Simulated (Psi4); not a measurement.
# B2PLYP/cc-pVDZ (density fitting for correlation) run of AlCNClOF (SMILES O=C=[N][Al]([F])[Cl])

What is the vertical ionisation energy of AlCNClOF at B2PLYP/cc-pVDZ (density fitting for correlation)? 

Program for the calculation: Psi4 1.11.

1 further run of the same task is left out (set aside as unsound or not needed). Runs told in other sessions of the task aren't counted.

### Step 1. The structure to begin with

AlCNClOF: 6 atoms, total charge 0, spin state singlet. As SMILES, `O=C=[N][Al]([F])[Cl]`. The coordinates come from a PBE0-D4/def2-TZVP relaxation. This is one conformer, not always the lowest.

Bond lengths: O1–C2 1.162 Å, C2–N3 1.197 Å, N3–Al4 1.741 Å, Al4–F5 1.632 Å, Al4–Cl6 2.064 Å. Angles: O1–C2–N3 179.5°, C2–N3–Al4 174.7°, N3–Al4–F5 119.2°, N3–Al4–Cl6 121.4°, F5–Al4–Cl6 119.4°.

### Step 2. A single-point energy at B2PLYP/cc-pVDZ (density fitting for correlation)

input.in

```
memory 2.2 GB

molecule {
  0 1
  O     -1.726000    -0.301300     2.353900
  C     -1.034500    -0.244700     1.421600
  N     -0.321400    -0.196300     0.461800
  Al     0.694800     0.033100    -0.933400
  F      1.379200    -1.268200    -1.642400
  Cl     1.050000     1.913400    -1.707800
  symmetry c1
}

set globals {
  basis cc-pVDZ
  puream true
  e_convergence 1e-09
  d_convergence 1e-08
  scf_type pk
  dft_radial_points 99
  dft_spherical_points 590
  num_frozen_docc 14
}

energy("b2plyp")
```

Command:

```bash
$ psi4 input.in input.out -n 1
```

input.out:

```text
[...]
  Running in c1 symmetry.
[...]
  Nuclear repulsion =  298.716656571062970
[...]
  Multiplicity = 1
[...]
  Nalpha       = 30
  Nbeta        = 30
[...]
    Number of basis functions: 92
[...]
   @RKS iter   1:  -969.80385140025544   -7.37099e-01   8.12882e-03 ADIIS/DIIS
[...]
   @RKS iter  13:  -970.01650142081144   -1.02318e-12   2.73102e-09 DIIS
[...]
    Orbital Energies [Eh]
    ---------------------
    Doubly Occupied:
       1A   -102.928861     2A    -57.170570     3A    -25.355983
       4A    -19.799065     5A    -14.872976     6A    -10.798745
       7A     -9.928031     8A     -7.565474     9A     -7.562045
      10A     -7.561492    11A     -4.549223    12A     -3.005419
      13A     -3.003323    14A     -3.002527    15A     -1.337667
      16A     -1.273204    17A     -1.077058    18A     -0.950075
      19A     -0.669239    20A     -0.604588    21A     -0.562422
      22A     -0.553636    23A     -0.553625    24A     -0.519587
      25A     -0.519069    26A     -0.472837    27A     -0.415446
      28A     -0.411561    29A     -0.382764    30A     -0.376702
[...]
  @RKS Final Energy:  -970.01650142081144
   => Energetics <=
    Nuclear Repulsion Energy =            298.7166565710629698
    One-Electron Energy =               -1935.0633523649366907
    Two-Electron Energy =                 703.8073755070685138
    DFT Exchange-Correlation Energy =     -37.4771811340062300
    Empirical Dispersion Energy =           0.0000000000000000
    VV10 Nonlocal Energy =                  0.0000000000000000
    Total Energy =                       -970.0165014208114371
[...]
 Multipole Moments:
 ------------------------------------------------------------------------------------
     Multipole            Electronic (a.u.)      Nuclear  (a.u.)        Total (a.u.)
 ------------------------------------------------------------------------------------
 L = 1.  Multiply by 2.5417464519 to convert [e a0] to [Debye]
 Dipole X            :          2.1254590           -2.0728114            0.0526476
 Dipole Y            :          0.0146838            0.1651548            0.1798386
 Dipole Z            :         -2.8419231            2.7443706           -0.0975525
 Magnitude           :                                                    0.2112586
[...]
```

Run time: 26 s. Hardware: 1 thread of Intel Xeon Platinum 8259CL at 2.50GHz (Skylake/Cascade Lake), shared host; peak memory 1.1 GiB.

### Step 3. The doublet cation, same level

job.py

```python
import psi4

psi4.set_memory('2200 MB')
psi4.set_num_threads(1)
psi4.core.set_output_file('output.dat', False)

m = psi4.geometry("""
1 2
O     -3.26166729    -0.56937448     4.44822632
C     -1.95492168    -0.46241598     2.68643466
N     -0.60735798    -0.37095324     0.87267552
Al     1.31298171     0.06254993    -1.76387036
F      2.60631027    -2.39655067    -3.10368619
Cl     1.98421243     3.61580197    -3.22727428
units bohr
symmetry c1
""")

psi4.set_options({
    'basis': 'cc-pVDZ',
    'reference': 'uks',
    'puream': True,
    'e_convergence': 1e-09,
    'd_convergence': 1e-08,
    'scf_type': 'pk',
    'dft_radial_points': 99,
    'dft_spherical_points': 590,
    'num_frozen_docc': 14,
    'maxiter': 100,
})

energy_value, wavefunction = psi4.energy("b2plyp", return_wfn=True)
print('E =', round(energy_value, 9))
for k, v in sorted(psi4.core.scalar_variables().items()):
    print(f'{k:45s} {v:18.10f}')
```

Command:

```bash
$ python job.py
```

output.dat:

```text
[...]
  Running in c1 symmetry.
[...]
  Nuclear repulsion =  298.716656658185627
[...]
  Multiplicity = 2
[...]
  Nalpha       = 30
  Nbeta        = 29
[...]
    Number of basis functions: 92
[...]
   @UKS iter   1:  -969.34566971768766   -2.78917e-01   8.02554e-03 DIIS/ADIIS
[...]
   @UKS iter  22:  -969.60690005043421   -5.00222e-12   8.44233e-09 DIIS
[...]
   @S^2 Observed:                8.050311200E-01
[...]
    Orbital Energies [Eh]
    ---------------------
    Alpha Occupied:
       1A   -103.109624     2A    -57.380796     3A    -25.528991
       4A    -20.151725     5A    -15.225109     6A    -11.093177
       7A    -10.107358     8A     -7.745299     9A     -7.741656
      10A     -7.740593    11A     -4.759296    12A     -3.214683
      13A     -3.214000    14A     -3.212404    15A     -1.604407
      16A     -1.507890    17A     -1.419912    18A     -1.125407
      19A     -0.977746    20A     -0.916422    21A     -0.886730
      22A     -0.859339    23A     -0.754583    24A     -0.734133
      25A     -0.710168    26A     -0.686877    27A     -0.683778
      28A     -0.645562    29A     -0.581432    30A     -0.581094
    Alpha Virtual:
[...]
  @UKS Final Energy:  -969.60690005043421
   => Energetics <=
    Nuclear Repulsion Energy =            298.7166566581856273
    One-Electron Energy =               -1921.2060370452995812
    Two-Electron Energy =                 690.1734064796481789
    DFT Exchange-Correlation Energy =     -37.2909261429684378
    Empirical Dispersion Energy =           0.0000000000000000
    VV10 Nonlocal Energy =                  0.0000000000000000
    Total Energy =                       -969.6069000504342057
  UHF NO Occupations:
  HONO-2 :   28  A 1.9990925
  HONO-1 :   29  A 1.9751711
[...]
 Multipole Moments:
 ------------------------------------------------------------------------------------
     Multipole            Electronic (a.u.)      Nuclear  (a.u.)        Total (a.u.)
 ------------------------------------------------------------------------------------
 L = 1.  Multiply by 2.5417464519 to convert [e a0] to [Debye]
 Dipole X            :          0.6102175           -2.0728114           -1.4625938
 Dipole Y            :         -0.4482568            0.1651548           -0.2831020
 Dipole Z            :         -0.7428643            2.7443706            2.0015062
 Magnitude           :                                                    2.4950661
[...]
```

Standard output:

```text
E = -969.872825086
B2PLYP DOUBLE-HYBRID CORRECTION ENERGY             -0.2659250351
B2PLYP TOTAL ENERGY                              -969.8728250855
CURRENT ENERGY                                   -969.8728250855
CURRENT REFERENCE ENERGY                         -969.6069000504
DD SOLVATION ENERGY                                 0.0000000000
DFT FUNCTIONAL TOTAL ENERGY                      -969.6069000504
DFT TOTAL ENERGY                                 -969.8728250855
DFT VV10 ENERGY                                     0.0000000000
DFT XC ENERGY                                     -37.2909261430
DOUBLE-HYBRID CORRECTION ENERGY                    -0.2659250351
GRID ELECTRONS ALPHA                               30.0000001911
GRID ELECTRONS BETA                                29.0000001817
GRID ELECTRONS TOTAL                               59.0000003728
NUCLEAR REPULSION ENERGY                          298.7166566582
ONE-ELECTRON ENERGY                             -1921.2060370453
PCM POLARIZATION ENERGY                             0.0000000000
PE ENERGY                                           0.0000000000
SCF ITERATION ENERGY                             -969.6069000504
SCF ITERATIONS                                     22.0000000000
SCF TOTAL ENERGY                                 -969.6069000504
TWO-ELECTRON ENERGY                               690.1734064796
XC GRID RADIAL POINTS                              99.0000000000
XC GRID SPHERICAL POINTS                          590.0000000000
XC GRID TOTAL POINTS                           334602.0000000000
```

Run time: 44 s. Hardware: 1 thread of Intel Xeon Platinum 8259CL at 2.50GHz (Skylake/Cascade Lake), shared host; peak memory 1.1 GiB.

### Step 4. Summary of results

At B2PLYP/cc-pVDZ (density fitting for correlation), 14 core orbitals frozen:

| quantity | value |
| --- | --- |
| singlet AlCNClOF: total energy | -970.29115 Eh |
| singlet AlCNClOF: HOMO energy (SCF part's orbitals) | -10.25 eV |
| singlet AlCNClOF: LUMO energy (SCF part's orbitals) | 0.10 eV |
| singlet AlCNClOF: HOMO–LUMO gap (SCF part's orbitals) | 10.35 eV |
| doublet cation: total energy | -969.87283 Eh |
| doublet cation: HOMO energy (SCF part's orbitals) (highest over α and β) | -15.48 eV |
| doublet cation: LUMO energy (SCF part's orbitals) (lowest over α and β) | -12.07 eV |
| doublet cation: ⟨S²⟩ | 0.805 |
| vertical ionisation energy (to the doublet cation) | 11.383 eV |

**Reading.** The vertical ionisation energy comes to 11.38 eV (263 kcal/mol). The negative HOMO energy of the first species, 10.25 eV, lies 1.13 eV below that difference.
